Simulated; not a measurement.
# C4H6F2Sn: the cost of one run

Program: an electronic-structure code, Gaussian basis. Level of theory: the settings change from run to run. These are calculated values, not measurements.

**1. The relaxed structure**

The structure was relaxed beforehand with PBE0-D4 in a triple-zeta def2 set. Sn takes a core potential in def2 sets; no spin-orbit term is included.

SMILES `C=[CH][Sn]([F])([F])[CH]=C`, 13 atoms, charge 0, spin multiplicity 1.

Atoms are counted from 1 here; the program's logs count them from 0.

Bond lengths: C1–C2 1.327 Å, C1–H8 1.087 Å, C1–H9 1.086 Å, C2–Sn3 2.104 Å, C2–H10 1.086 Å, Sn3–F4 1.917 Å, Sn3–F5 1.917 Å, Sn3–C6 2.104 Å, C6–C7 1.327 Å, C6–H11 1.086 Å, C7–H12 1.087 Å, C7–H13 1.086 Å. Angles: C2–C1–H8 121.5°, C2–C1–H9 122.8°, H8–C1–H9 115.8°, C1–C2–Sn3 121.8°, C1–C2–H10 120.4°, Sn3–C2–H10 117.8°, C2–Sn3–F4 106.7°, C2–Sn3–F5 110.4°, C2–Sn3–C6 119.8°, F4–Sn3–F5 101.2°, F4–Sn3–C6 110.4°, F5–Sn3–C6 106.7°, Sn3–C6–C7 121.8°, Sn3–C6–H11 117.7°, C7–C6–H11 120.4°, C6–C7–H12 121.5°, C6–C7–H13 122.8°, H12–C7–H13 115.8°.

**2. wB97M-V/STO-3G**

Options: charge +1, multiplicity 2, relativity set to none.

Input file in.yaml:

```yaml
crystal:
  periodic: [false, false, false]
  atoms:
    - {symbol: C, position_ang: [1.683195, 0.036100, 1.461528]}
    - {symbol: C, position_ang: [1.128184, 1.114594, 0.922338]}
    - {symbol: Sn, position_ang: [-0.094831, 0.995626, -0.785493]}
    - {symbol: F, position_ang: [-1.294894, 2.488475, -0.710500]}
    - {symbol: F, position_ang: [0.917004, 1.408553, -2.360309]}
    - {symbol: C, position_ang: [-1.154597, -0.775581, -1.193133]}
    - {symbol: C, position_ang: [-1.530849, -1.604206, -0.226850]}
    - {symbol: H, position_ang: [2.314546, 0.103613, 2.343940]}
    - {symbol: H, position_ang: [1.547379, -0.961589, 1.053464]}
    - {symbol: H, position_ang: [1.290116, 2.094576, 1.361419]}
    - {symbol: H, position_ang: [-1.382594, -1.000864, -2.230749]}
    - {symbol: H, position_ang: [-2.078278, -2.517973, -0.444045]}
    - {symbol: H, position_ang: [-1.323979, -1.416123, 0.822990]}
basis:
  gaussian: {orbitals: STO-3G}
total_charge: 1
magnetization: {spin_polarized: true, initial_magnetization: 1}
hamiltonian: {xc: {name: wB97M-V}, pseudopotentials: {relativity: none}}
output: {forces: true}
```

The run is started by

```
> dft run in.yaml --threads 4 --pin off --events-out ev --progress --plain --max-ram 11315MiB
```

Q: Estimate wall time and peak memory on 4 threads of AMD EPYC 7R43, shared host.

About 44 s, with a peak of 0.57 GiB.
